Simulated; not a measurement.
Run this with the program, Python API and show what comes out.

`energy_ch4f2nsi.py`
```python
# -*- coding: utf-8 -*-
from pathlib import Path
import json

import dft as az
from ase import Atoms
import numpy as np


def main():
    atoms = Atoms(["C", "Si", "N", "F", "F", "H", "H", "H", "H"], positions=[
        (-0.7172, 1.1412, -0.614),
        (0.4634, -0.0134, -0.1658),
        (-0.1028, -0.9234, 1.1309),
        (0.7871, -1.032, -1.3578),
        (1.8324, 0.6854, 0.2422),
        (-1.1409, 1.89, 0.1152),
        (-1.074, 1.2403, -1.6463),
        (-0.6922, -1.5865, 0.7733),
        (0.7328, -1.448, 1.5052),
    ])
    molecule = az.Crystal.molecule_from_ase(atoms)

    base = (
        molecule.calculation()
        .basis(gaussian="6-31G*")
        .functional("lc_wpbe")
        .spin("collinear", total=1)
        .forces()
        .orbitals()
    )
    outcome = base.run(threads=1, pin="off", runs_dir="runs")
    data = outcome.report

    print(f"E = {data['free_energy_ev']:.6f} eV = {data['free_energy_ev'] / 27.211386246:.7f} Ha")
    print("converged:", data["converged"], " doubts:", data["published_state_doubts"] or "none")

    state = data["mean_field"]["state"]
    print(f"mean field: {state['energy']['hartree']:.7f} Ha, <S^2> = {abs(state['spin_squared']):.4f}, stability: {state.get('stability', {}).get('kind')}")

    symbols = [site.symbol for site in molecule.cartesian_sites]
    print("forces (eV/A)")
    for symbol, f in zip(symbols, data["forces_ev_ang"]):
        print(f"  {symbol:2s} {f[0]:9.4f} {f[1]:9.4f} {f[2]:9.4f}")

    charges = data["charge_distribution"]
    dipole = np.array(charges["dipole_moment_e_ang"]) * 4.803205
    print("dipole (D): {:.3f} {:.3f} {:.3f}, length {:.3f}".format(*dipole, np.linalg.norm(dipole)))
    print("atom  Mulliken   Lowdin")
    for symbol, m, l in zip(symbols, charges["mulliken_charges_e"], charges["lowdin_charges_e"]):
        print(f"{symbol:4s} {m:9.3f} {l:8.3f}")

    lines = Path(data["orbitals_path"]).read_text().splitlines()
    field_of = lambda key: [line.split("=")[1].strip() for line in lines if line.startswith(key)]
    orbitals = [(27.211386 * float(e), s, float(n)) for e, s, n in zip(field_of("Ene="), field_of("Spin="), field_of("Occup="))]
    homo = max(e for e, _, n in orbitals if n > 0.5)
    lumo = min(e for e, _, n in orbitals if n < 0.5)
    print(f"HOMO {homo:.3f} eV, LUMO {lumo:.3f} eV, gap {lumo - homo:.3f} eV")
    with open("ch4f2nsi.json", "w") as handle:
        json.dump({k: data[k] for k in ("free_energy_ev", "reference_energy_ev", "n_occupied", "n_virtual")}, handle, indent=1)


if __name__ == "__main__":
    main()
```

```console
$ python energy_ch4f2nsi.py
E = -15898.270459 eV = -584.2506631 Ha
converged: True  doubts: none
mean field: -584.2506631 Ha, <S^2> = 0.7536, stability: minimum
forces (eV/A)
  C    -2.7851    3.1909   -0.8861
  Si    1.7894   -1.4296    0.4498
  N     3.5551    0.5487    2.2200
  F     0.1755    0.0923   -0.5205
  F     0.4967    0.0816    0.1201
  H     0.4850   -0.9486   -0.9013
  H    -0.0156    0.1274    0.3781
  H    -2.3351   -2.3241   -0.7846
  H    -1.3658    0.6614   -0.0756
dipole (D): -1.443 -0.405 -0.175, length 1.509
atom  Mulliken   Lowdin
C       -0.521   -0.294
Si       0.957    0.103
N       -0.845   -0.468
F       -0.354   -0.090
F       -0.346   -0.071
H        0.211    0.172
H        0.207    0.161
H        0.352    0.230
H        0.339    0.258
HOMO -10.583 eV, LUMO 0.023 eV, gap 10.607 eV
```

`ch4f2nsi.json`, as written:
```json
{
 "free_energy_ev": -15898.270459409061,
 "reference_energy_ev": -15898.270459409061,
 "n_occupied": [
  25,
  24
 ],
 "n_virtual": [
  62,
  63
 ]
}
```

Reading the output:
- Total energies depend on the basis set; only differences at equal settings carry meaning.
- The geometry is a force-field or estimated start, not a minimum of this method, and the basis set is short of its limit.
- The run takes the species as open-shell (spin multiplicity 2), which needn't be its ground state.
- The Löwdin charges here are taken after orthogonalising the functions within each atom; they differ from plain Löwdin charges, and their signs can be unphysical.
- Levels such as HOMO and LUMO are orbital energies: with these approximate functionals they aren't the ionisation energy and electron affinity, and their gap isn't the fundamental gap.
- Hardware and time: 5.5 s on 1 thread of Arm Neoverse V2, with other jobs on the host, peak memory 0.26 GiB.
